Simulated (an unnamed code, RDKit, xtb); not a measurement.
# C6H7N3: ranking a sample of isomers

A sample of isomers of C6H7N3 is drawn. Aim: find which of them has the lowest free energy at 298.15 K, then its properties. The sample is small against all isomers, and the most stable one of this formula need not be in it.

The funnel: GFN2-xTB relaxations, single points with a density functional, relaxations at r2SCAN-D4/def2-SVP, harmonic vibrations (at GFN2-xTB), and a last energy at a higher level. All values are calculated.

**1. Candidates**

Isomers were taken from a list of plausible structures; this is a sample, not all of them. That gives 14 candidates.

| label | SMILES | spin |
| --- | --- | --- |
| c029 | N#CCCn1ccnc1 | singlet |
| c146 | CCn1cncc1C#N | singlet |
| c205 | c1cnc(C2CC2)nn1 | singlet |
| c329 | c1cc(C2CC2)nnn1 | singlet |
| c379 | CCn1nccc1C#N | singlet |
| c400 | C/N=C\c1cnccn1 | singlet |
| c437 | CC(=N)c1cccnn1 | singlet |
| c564 | Cc1ncn(C)c1C#N | singlet |
| c621 | C/N=C/c1cccnn1 | singlet |
| c677 | C#Cc1nn(C)nc1C | singlet |
| c767 | C#Cc1nnn(C)c1C | singlet |
| c768 | C#Cc1nc(CC)n[nH]1 | singlet |
| c814 | C#CCn1cc(C)nn1 | singlet |
| c933 | C/N=C/c1ccncn1 | singlet |

Candidates are built by distance geometry, with a force field where one applies, in up to four conformers (letters a to d).

**2. Cheap relaxation of all starts**

All 22 starts are relaxed the same way. One of them, c768a (taken from a list of plausible isomers, embedded by distance geometry and MMFF94), in full:

File start.xyz:

```xyz
16
c768a
C     -4.038727     1.793584    -1.445438
C     -2.921133     1.824480    -1.010911
C     -1.563757     1.790066    -0.533455
C      0.503069     1.647650    -0.388413
C      1.939017     1.551792    -0.755047
C      2.347345     0.080224    -0.810496
N     -0.539231     1.548792    -1.259295
N      0.107845     1.878578     0.913283
N     -1.195334     1.950698     0.786328
H     -5.061748     1.773636    -1.777085
H      2.080942     1.989060    -1.769655
H      2.607805     2.106127    -0.105039
H      3.415876    -0.016321    -1.125136
H      1.756162    -0.547489    -1.520425
H      2.238522    -0.398626     0.211348
H     -1.776548     2.117804     1.577414
```

Launch:

```
$ xtb start.xyz --gfn 2 --opt
```

What it wrote, cut to the lines that bear on the results:

```text
* xtb version 6.7.1
[...]
          :  # basis functions                  43          :
[...]
          :  # electrons                        46          :
[...]
          :  Hamiltonian                  GFN2-xTB          :
[...]
          :  net charge                          0          :
          :  unpaired electrons                  0          :
[...]
   *** convergence criteria satisfied after 11 iterations ***
[...]
   *** GEOMETRY OPTIMIZATION CONVERGED AFTER 12 ITERATIONS ***
[...]
   *** convergence criteria satisfied after 3 iterations ***
[...]
         ::                     SUMMARY                     ::
         :::::::::::::::::::::::::::::::::::::::::::::::::::::
         :: total energy             -25.114936658167 Eh    ::
         :: gradient norm              0.000763700229 Eh/a0 ::
         :: HOMO-LUMO gap              3.514444237932 eV    ::
         ::.................................................::
         :: SCC energy               -25.533827927386 Eh    ::
         :: -> isotropic ES            0.023164517216 Eh    ::
         :: -> anisotropic ES          0.004587020145 Eh    ::
         :: -> anisotropic XC          0.027003887281 Eh    ::
         :: -> dispersion             -0.011472925278 Eh    ::
         :: repulsion energy           0.418891269219 Eh    ::
         :: add. restraining           0.000000000000 Eh    ::
         :: total charge              -0.000000000000 e     ::
         :::::::::::::::::::::::::::::::::::::::::::::::::::::
[...]
        23        2.0000           -0.3835502             -10.4369 (HOMO)
        24                         -0.2543967              -6.9225 (LUMO)
[...]
     #   Z          covCN         q      C6AA      α(0)
     1   6          1.909    -0.078    33.251     9.313
     2   6          1.968    -0.024    31.714     9.094
     3   6          3.160     0.159    24.272     8.054
     4   6          3.277     0.161    23.297     7.772
     5   6          3.805    -0.062    21.692     6.630
     6   6          3.755    -0.099    22.442     6.755
     7   7          1.906    -0.291    28.385     7.899
     8   7          1.998    -0.242    27.119     7.723
     9   7          2.999    -0.012    21.473     6.882
    10   1          0.928     0.096     1.825     2.113
    11   1          0.924     0.053     2.278     2.360
    12   1          0.924     0.049     2.330     2.387
    13   1          0.925     0.040     2.445     2.445
    14   1          0.925     0.045     2.377     2.411
[...]
molecular dipole:
                 x           y           z       tot (Debye)
 q only:       -0.452       0.005       0.295
   full:       -0.798       0.063       0.497       2.394
molecular quadrupole (traceless):
[...]
          | TOTAL ENERGY              -25.114936658167 Eh   |
          | GRADIENT NORM               0.000763700229 Eh/α |
          | HOMO-LUMO GAP               3.514444237932 eV   |
           -------------------------------------------------
[...]
```

**3. The minima found**

22 of the 22 relaxations converged; 1 ended on a minimum already found. 21 distinct structures remain:

| label | start | SMILES after | spin | energy (kcal/mol) |
| --- | --- | --- | --- | --- |
| c564a | drawn | Cc1ncn(C)c1C#N | singlet | 0.0 |
| c146a | drawn | CCn1cncc1C#N | singlet | 3.0 |
| c029b | drawn | N#CCCn1ccnc1 | singlet | 9.7 |
| c029a | drawn | N#CCCn1ccnc1 | singlet | 9.8 |
| c029c | drawn | N#CCCn1ccnc1 | singlet | 10.1 |
| c933a | drawn | C/N=C/c1ccncn1 | singlet | 13.6 |
| c379a | drawn | CCn1nccc1C#N | singlet | 14.7 |
| c933b | drawn | C/N=C/c1ccncn1 | singlet | 15.4 |
| c400a | drawn | C/N=C\c1cnccn1 | singlet | 19.9 |
| c400b | drawn | C/N=C\c1cnccn1 | singlet | 20.7 |
| c205b | drawn | c1cnc(C2CC2)nn1 | singlet | 29.1 |
| c437b | drawn | CC(=N)c1cccnn1 | singlet | 30.4 |
| c621a | drawn | C/N=C/c1cccnn1 | singlet | 30.9 |
| c768a | drawn | C#Cc1nc(CC)n[nH]1 | singlet | 31.2 |
| c437a | drawn | CC(=N)c1cccnn1 | singlet | 32.4 |
| c621b | drawn | C/N=C/c1cccnn1 | singlet | 37.2 |
| c677a | drawn | C#Cc1nn(C)nc1C | singlet | 37.5 |
| c767a | drawn | C#Cc1nnn(C)c1C | singlet | 41.2 |
| c329a | drawn | c1cc(C2CC2)nnn1 | singlet | 42.7 |
| c329b | drawn | c1cc(C2CC2)nnn1 | singlet | 43.5 |
| c814a | drawn | C#CCn1cc(C)nn1 | singlet | 46.1 |

**4. Screening with a density functional**

A choice of the minima (the low ones first, few conformers of a pattern, up to a cap) and the lowest that fell apart get a single point at r2SCAN-D4/def2-SVP on the tight-binding geometry, and one at HF/STO-3G for comparison. The lowest singlets are also tried as triplets at the same geometry (label ending in t). Within 30 kcal/mol but not screened, among others: c029c. The first, c564a:

File input.yaml:

```yaml
crystal:
  periodic: [false, false, false]
  atoms:
    - {symbol: C, position_ang: [-2.135606, 2.828613, -0.493761]}
    - {symbol: C, position_ang: [-0.909808, 2.085470, -0.876997]}
    - {symbol: C, position_ang: [0.685449, 1.385305, -2.107392]}
    - {symbol: C, position_ang: [1.939252, -0.099769, -0.531391]}
    - {symbol: C, position_ang: [-0.132627, 1.237987, -0.096436]}
    - {symbol: C, position_ang: [-0.271300, 0.849981, 1.234413]}
    - {symbol: "N", position_ang: [-0.374858, 2.153627, -2.115672]}
    - {symbol: N, position_ang: [0.889035, 0.799939, -0.913218]}
    - {symbol: N, position_ang: [-0.394833, 0.534775, 2.332625]}
    - {symbol: H, position_ang: [-1.928156, 3.509951, 0.330673]}
    - {symbol: H, position_ang: [-2.488459, 3.396061, -1.349837]}
    - {symbol: H, position_ang: [-2.915167, 2.139815, -0.170467]}
    - {symbol: H, position_ang: [1.330088, 1.228973, -2.949483]}
    - {symbol: H, position_ang: [2.523466, 0.323343, 0.288979]}
    - {symbol: H, position_ang: [2.591184, -0.271161, -1.386186]}
    - {symbol: H, position_ang: [1.521165, -1.052693, -0.199320]}
basis:
  gaussian:
    orbitals: def2-SVP
hamiltonian:
  xc: r2scan
  dispersion: d4
scf:
  lower_state_search: "off"
```

Launch:

```
$ dft run input.yaml --threads 4 --pin off --max-ram 7830MiB --events-out events.jsonl --progress --plain --runs-dir runs
```

What it wrote, cut to the lines that bear on the results:

```text
Warning: RAYON_NUM_THREADS=4 ignored (pool sized by the plan → 4); use --threads N
Functional definition: r2SCAN
  name "r2SCAN"
[...]
1870 factors; their error is unknown
[...]
mean field -10791.28549501 eV, -396.5724273458 hartree, gradient 5.3e-6 eV, S^2 0.000000; 0 other end points of the search recorded, 0 dependent functions left out
reference -10791.28550566 eV, -396.5724277369 hartree; 32, 32 occupied and 129, 129 virtual orbitals, 1870 factors
Total energy: -10791.40411521 eV, -396.5767865576 hartree
Checks for a lower state left out: stability, starts, cluster_reference, orbital_swaps, neighbouring_geometries, increment
```

Run time: 2.6 s. Hardware: 4 threads of Arm Neoverse V1, shared host; peak memory 0.23 GiB.

Relative energies in kcal/mol, each column from its lowest structure that stays in one piece:

| label | SMILES | spin | GFN2-xTB | HF/STO-3G | r2SCAN-D4/def2-SVP |
| --- | --- | --- | --- | --- | --- |
| c564a | Cc1ncn(C)c1C#N | singlet | 0.0 | 0.0 | 0.0 |
| c146a | CCn1cncc1C#N | singlet | 3.0 | 2.6 | 3.7 |
| c029b | N#CCCn1ccnc1 | singlet | 9.7 | 9.9 | 11.7 |
| c029a | N#CCCn1ccnc1 | singlet | 9.8 | 9.5 | 11.8 |
| c933a | C/N=C/c1ccncn1 | singlet | 13.6 | 28.2 | 12.2 |
| c379a | CCn1nccc1C#N | singlet | 14.7 | 10.6 | 14.2 |
| c933b | C/N=C/c1ccncn1 | singlet | 15.4 | 31.2 | 14.8 |
| c400a | C/N=C\c1cnccn1 | singlet | 19.9 | 34.3 | 20.5 |
| c400b | C/N=C\c1cnccn1 | singlet | 20.7 | 37.0 | 22.4 |
| c205b | c1cnc(C2CC2)nn1 | singlet | 29.1 | 43.4 | 38.4 |
| c564at | Cc1ncn(C)c1C#N | triplet | – | – | 81.6 |
| c146at | CCn1cncc1C#N | triplet | – | – | 89.3 |
| c029bt | N#CCCn1ccnc1 | triplet | – | – | 113.6 |

**5. Third filter: density-functional geometries**

5 candidates are relaxed at r2SCAN-D4/def2-SVP (chosen among the lowest in one piece, one conformer a pattern). The first, c564a:

input.yaml: that of step 4 with these lines changed.

```diff
@@ -9,5 +9,5 @@
     - {symbol: C, position_ang: [-0.271300, 0.849981, 1.234413]}
-    - {symbol: "N", position_ang: [-0.374858, 2.153627, -2.115672]}
+    - {symbol: N, position_ang: [-0.374858, 2.153627, -2.115672]}
     - {symbol: N, position_ang: [0.889035, 0.799939, -0.913218]}
-    - {symbol: N, position_ang: [-0.394833, 0.534775, 2.332625]}
+    - {symbol: "N", position_ang: [-0.394833, 0.534775, 2.332625]}
     - {symbol: H, position_ang: [-1.928156, 3.509951, 0.330673]}
@@ -22,6 +22,8 @@
     orbitals: def2-SVP
+scf:
+  lower_state_search: off
 hamiltonian:
-  xc: r2scan
+  xc: {name: r2SCAN}
   dispersion: d4
-scf:
-  lower_state_search: "off"
+relax:
+  f_tol: 0.006
```

Launch:

```
$ dft run input.yaml --threads 4 --pin off --max-ram 7830MiB --events-out events.jsonl --progress --plain --runs-dir runs
```

What it wrote, cut to the lines that bear on the results:

```text
Warning: RAYON_NUM_THREADS=4 ignored (pool sized by the plan → 4); use --threads N
[...]
Functional definition: r2SCAN
  name "r2SCAN"
[...]
1870 factors; their error is unknown
[...]
mean field -10791.28549312 eV, -396.5724272763 hartree, gradient 6.7e-6 eV, S^2 0.000000; 0 other end points of the search recorded, 0 dependent functions left out
[...]
reference -10791.28550377 eV, -396.5724276675 hartree; 32, 32 occupied and 129, 129 virtual orbitals, 1870 factors
relax step   1: F+E_penalty+E_count = -10791.40410268 eV  Δ(F+E_penalty+E_count) = +0.000e0 eV  max|allowed force component| = 2.358e0 eV/Å  Δτ_max = 0.0000 Å  (22 SCF iters, accepted)
[...]
relax step   7: F+E_penalty+E_count = -10791.47873528 eV  Δ(F+E_penalty+E_count) = -7.083e-6 eV  max|allowed force component| = 9.373e-3 eV/Å  Δτ_max = 0.0027 Å  (24 SCF iters, accepted)
[...]
Atom 7 at     0.890331     0.797255    -0.912736 Å, force    -0.000743     0.000773    -0.000582 eV/Å
Atom 8 at    -0.383708     0.515044     2.366611 Å, force    -0.000042    -0.000049     0.000035 eV/Å
Atom 9 at    -1.951956     3.534255     0.337478 Å, force    -0.000076     0.000042    -0.000112 eV/Å
Atom 10 at    -2.511245     3.414760    -1.355640 Å, force     0.000133    -0.000037     0.000014 eV/Å
Atom 11 at    -2.947055     2.155516    -0.164727 Å, force     0.000111     0.000036     0.000077 eV/Å
Atom 12 at     1.362019     1.207165    -2.960384 Å, force    -0.000179    -0.000278    -0.000237 eV/Å
Atom 13 at     2.543705     0.314814     0.296004 Å, force    -0.000058    -0.000087    -0.000183 eV/Å
Atom 14 at     2.606756    -0.270756    -1.395366 Å, force     0.000348     0.000056     0.000314 eV/Å
Atom 15 at     1.537490    -1.075460    -0.205275 Å, force     0.000054     0.000086    -0.000218 eV/Å
Dipole moment:     0.522035    -0.199560    -0.483054 e Å
Checks for a lower state left out: stability, starts, cluster_reference, orbital_swaps, neighbouring_geometries, increment
```

Wall time 24 s (4 threads of Arm Neoverse V1, shared host); peak memory 0.24 GiB.

Energy change by step (eV): 0.0000, -0.0696, -0.0743, -0.0745, -0.0746, -0.0746, -0.0746, -0.0746.

After the run. Bond lengths: C1–C2 1.490 Å, C2–C5 1.401 Å, C5–C6 1.409 Å, C2–N7 1.362 Å, C3–N7 1.321 Å, C3–N8 1.357 Å, C4–N8 1.448 Å, C5–N8 1.389 Å, C6–N9 1.169 Å, C1–H10 1.102 Å, C1–H11 1.098 Å, C1–H12 1.102 Å, C3–H13 1.092 Å, C4–H14 1.100 Å, C4–H15 1.098 Å, C4–H16 1.100 Å. Some angles: C1–C2–C5 127.8°, C1–C2–N7 123.0°, C5–C2–N7 109.2°, C2–C5–C6 131.4°, C2–C5–N8 105.9°, C6–C5–N8 122.7°, C5–C6–N9 179.7°, C2–N7–C3 106.3°, N7–C3–N8 112.7°, C3–N8–C4 128.0°.

**6. Ranking at r2SCAN-D4/def2-SVP**

| label | spin | r2SCAN-D4/def2-SVP (kcal/mol) | r2SCAN-D4/def2-SVP, relaxed (kcal/mol) | time |
| --- | --- | --- | --- | --- |
| c564a | singlet | 0.0 | 0.0 | 24 s |
| c146a | singlet | 3.7 | 3.3 | 27 s |
| c933a | singlet | 12.2 | 9.9 | 55 s |
| c029b | singlet | 11.7 | 11.1 | 29 s |
| c379a | singlet | 14.2 | 13.6 | 42 s |

c564a: Bond lengths: C1–C2 1.490 Å, C2–C5 1.401 Å, C5–C6 1.409 Å, C2–N7 1.362 Å, C3–N7 1.321 Å, C3–N8 1.357 Å, C4–N8 1.448 Å, C5–N8 1.389 Å, C6–N9 1.169 Å, C1–H10 1.102 Å, C1–H11 1.098 Å, C1–H12 1.102 Å, C3–H13 1.092 Å, C4–H14 1.100 Å, C4–H15 1.098 Å, C4–H16 1.100 Å. Some angles: C1–C2–C5 127.8°, C1–C2–N7 123.0°, C5–C2–N7 109.2°, C2–C5–C6 131.4°, C2–C5–N8 105.9°, C6–C5–N8 122.7°, C5–C6–N9 179.7°, C2–N7–C3 106.3°, N7–C3–N8 112.7°, C3–N8–C4 128.0°.

c146a: Bond lengths: C1–C2 1.522 Å, C4–C5 1.395 Å, C5–C6 1.411 Å, C2–N7 1.459 Å, C3–N7 1.360 Å, C5–N7 1.389 Å, C3–N8 1.321 Å, C4–N8 1.357 Å, C6–N9 1.168 Å, C1–H10 1.101 Å, C1–H11 1.100 Å, C1–H12 1.100 Å, C2–H13 1.102 Å, C2–H14 1.101 Å, C3–H15 1.092 Å, C4–H16 1.090 Å. Some angles: C1–C2–N7 112.7°, C4–C5–C6 132.3°, C4–C5–N7 105.4°, C6–C5–N7 122.3°, C5–C4–N8 110.2°, C5–C6–N9 179.2°, C2–N7–C3 127.6°, C2–N7–C5 126.3°, C3–N7–C5 106.0°, N7–C3–N8 112.8°.

c933a: Bond lengths: C2–C3 1.476 Å, C3–C4 1.403 Å, C4–C5 1.392 Å, C1–N7 1.436 Å, C2–N7 1.273 Å, C5–N8 1.339 Å, C6–N8 1.335 Å, C3–N9 1.343 Å, C6–N9 1.334 Å, C1–H10 1.103 Å, C1–H11 1.109 Å, C1–H12 1.103 Å, C2–H13 1.110 Å, C4–H14 1.092 Å, C5–H15 1.098 Å, C6–H16 1.098 Å. Some angles: C2–C3–C4 122.0°, C2–C3–N9 116.3°, C4–C3–N9 121.7°, C3–C2–N7 121.6°, C3–C4–C5 116.4°, C4–C5–N8 122.5°, C1–N7–C2 118.5°, C5–N8–C6 116.0°, N8–C6–N9 127.1°, C3–N9–C6 116.4°.

c029b: Bond lengths: C1–C2 1.458 Å, C2–C3 1.541 Å, C4–C5 1.379 Å, C1–N7 1.163 Å, C3–N8 1.444 Å, C4–N8 1.382 Å, C6–N8 1.373 Å, C5–N9 1.372 Å, C6–N9 1.312 Å, C2–H10 1.103 Å, C2–H11 1.103 Å, C3–H12 1.100 Å, C3–H13 1.102 Å, C4–H14 1.088 Å, C5–H15 1.090 Å, C6–H16 1.092 Å. Some angles: C1–C2–C3 113.0°, C2–C1–N7 178.1°, C2–C3–N8 113.3°, C4–C5–N9 110.7°, C5–C4–N8 105.2°, C3–N8–C4 127.2°, C3–N8–C6 126.2°, C4–N8–C6 106.5°, N8–C6–N9 112.1°, C5–N9–C6 105.4°.

**7. Vibrations and thermal terms**

The lowest few in one piece go on as finalists (c379a drops out). In this search the thermal terms come from GFN2-xTB at its own nearest minimum. The first, c564a:

File start.xyz:

```xyz
16
c564a
C     -2.148402     2.839092    -0.494373
C     -0.919184     2.095022    -0.887088
C      0.688925     1.384994    -2.119428
C      1.952177    -0.109123    -0.529392
C     -0.140608     1.242084    -0.094260
C     -0.271004     0.843071     1.250410
N     -0.379418     2.162484    -2.135303
N      0.890331     0.797255    -0.912736
N     -0.383708     0.515044     2.366611
H     -1.951956     3.534255     0.337478
H     -2.511245     3.414760    -1.355640
H     -2.947055     2.155516    -0.164727
H      1.362019     1.207165    -2.960384
H      2.543705     0.314814     0.296004
H      2.606756    -0.270756    -1.395366
H      1.537490    -1.075460    -0.205275
```

Launch:

```
$ xtb start.xyz --gfn 2 --ohess tight
```

What it wrote, cut to the lines that bear on the results:

```text
* xtb version 6.7.1
[...]
          :  # basis functions                  43          :
[...]
          :  # electrons                        46          :
[...]
          :  Hamiltonian                  GFN2-xTB          :
[...]
          :  net charge                          0          :
          :  unpaired electrons                  0          :
[...]
   *** convergence criteria satisfied after 12 iterations ***
[...]
   *** GEOMETRY OPTIMIZATION CONVERGED AFTER 9 ITERATIONS ***
[...]
   *** convergence criteria satisfied after 3 iterations ***
[...]
         ::                     SUMMARY                     ::
         :::::::::::::::::::::::::::::::::::::::::::::::::::::
         :: total energy             -25.164580394070 Eh    ::
         :: gradient norm              0.000135628107 Eh/a0 ::
         :: HOMO-LUMO gap              3.677147785765 eV    ::
         ::.................................................::
         :: SCC energy               -25.581488584091 Eh    ::
         :: -> isotropic ES            0.020945324818 Eh    ::
         :: -> anisotropic ES          0.006375728769 Eh    ::
         :: -> anisotropic XC          0.029146562986 Eh    ::
         :: -> dispersion             -0.012457729112 Eh    ::
         :: repulsion energy           0.416908190021 Eh    ::
         :: add. restraining           0.000000000000 Eh    ::
         :: total charge              -0.000000000000 e     ::
         :::::::::::::::::::::::::::::::::::::::::::::::::::::
[...]
        23        2.0000           -0.3930167             -10.6945 (HOMO)
        24                         -0.2578840              -7.0174 (LUMO)
[...]
molecular dipole:
                 x           y           z       tot (Debye)
 q only:        0.666      -0.252      -0.625
   full:        0.970      -0.404      -0.809       3.371
molecular quadrupole (traceless):
[...]
          | TOTAL ENERGY              -25.164580394070 Eh   |
          | TOTAL ENTHALPY            -25.033201910307 Eh   |
          | TOTAL FREE ENERGY         -25.075975093586 Eh   |
          | GRADIENT NORM               0.000135604054 Eh/α |
[...]
```

**8. Thermal terms of the finalists**

As xtb prints them, at 298.15 K, with its own treatment of low modes:

| label | SMILES | spin | lowest mode (cm⁻¹) | zero-point (kcal/mol) | G − E (kcal/mol) |
| --- | --- | --- | --- | --- | --- |
| c564a | Cc1ncn(C)c1C#N | singlet | 47i | 76.6 | 55.6 |
| c146a | CCn1cncc1C#N | singlet | 48 | 77.6 | 56.5 |
| c933a | C/N=C/c1ccncn1 | singlet | 74 | 76.2 | 55.3 |
| c029b | N#CCCn1ccnc1 | singlet | 35 | 77.4 | 56.4 |

c564a keeps an imaginary mode, a small one that points to a nearly free motion; the harmonic terms are rough for it.

**9. Energies at the top level**

Each finalist gets a single point at CCSD(T)/def2-SVP + MP2/def2-TZVPP - MP2/def2-SVP.

c564a, CCSD(T)/def2-SVP:

File input.yaml:

```yaml
crystal:
  periodic: [false, false, false]
  atoms:
    - {symbol: C, position_ang: [-2.148402, 2.839092, -0.494373]}
    - {symbol: C, position_ang: [-0.919184, 2.095022, -0.887088]}
    - {symbol: C, position_ang: [0.688925, 1.384994, -2.119428]}
    - {symbol: C, position_ang: [1.952177, -0.109123, -0.529392]}
    - {symbol: C, position_ang: [-0.140608, 1.242084, -0.094260]}
    - {symbol: C, position_ang: [-0.271004, 0.843071, 1.250410]}
    - {symbol: "N", position_ang: [-0.379418, 2.162484, -2.135303]}
    - {symbol: N, position_ang: [0.890331, 0.797255, -0.912736]}
    - {symbol: N, position_ang: [-0.383708, 0.515044, 2.366611]}
    - {symbol: H, position_ang: [-1.951956, 3.534255, 0.337478]}
    - {symbol: H, position_ang: [-2.511245, 3.414760, -1.355640]}
    - {symbol: H, position_ang: [-2.947055, 2.155516, -0.164727]}
    - {symbol: H, position_ang: [1.362019, 1.207165, -2.960384]}
    - {symbol: H, position_ang: [2.543705, 0.314814, 0.296004]}
    - {symbol: H, position_ang: [2.606756, -0.270756, -1.395366]}
    - {symbol: H, position_ang: [1.537490, -1.075460, -0.205275]}
basis:
  gaussian: {orbitals: def2-SVP}
correlation: {method: ccsd_t, frozen_orbitals: {H: 0, "N": 1, C: 1}}
```

Launch:

```
$ dft run input.yaml --threads 4 --pin off --max-ram 7830MiB --events-out events.jsonl --progress --plain --runs-dir runs
```

What it wrote, cut to the lines that bear on the results:

```text
Warning: RAYON_NUM_THREADS=4 ignored (pool sized by the plan → 4); use --threads N
Functional definition: HF
  name "HF"
[...]
1671 factors; integrals over basis functions are off by at most 1.3e-3 eV
[...]
mean field -10730.03571508 eV, -394.3215394499 hartree, gradient 2.3e-6 eV, S^2 0.000000; 0 other end points of the search recorded, 0 dependent functions left out; unrestricted orbitals would lower it
9 core orbitals not correlated: weight in the atoms' cores, before any rotation towards them, 1.000 or more for the frozen orbitals, at most 0.000 for the correlated occupied ones
reference -10730.03571508 eV, -394.3215394499 hartree; 23, 23 occupied and 129, 129 virtual orbitals, 1671 factors
second order -34.78282284 eV of doubles, -0.00000000 eV of singles
cycle   1  -34.60565713 eV  change    1.8e-1 eV  update   1.6e-1
[...]
cycle  10  -35.92950203 eV  change    2.6e-5 eV  update   2.5e-5
perturbative correction -1.52338061 eV, -0.0559832047 hartree
Total energy: -10767.48859772 eV, -395.6979075002 hartree
```

It took 71 s on 4 threads of Arm Neoverse V1, shared host; peak memory 1.9 GiB.

(Continued in part 2 of 2.)
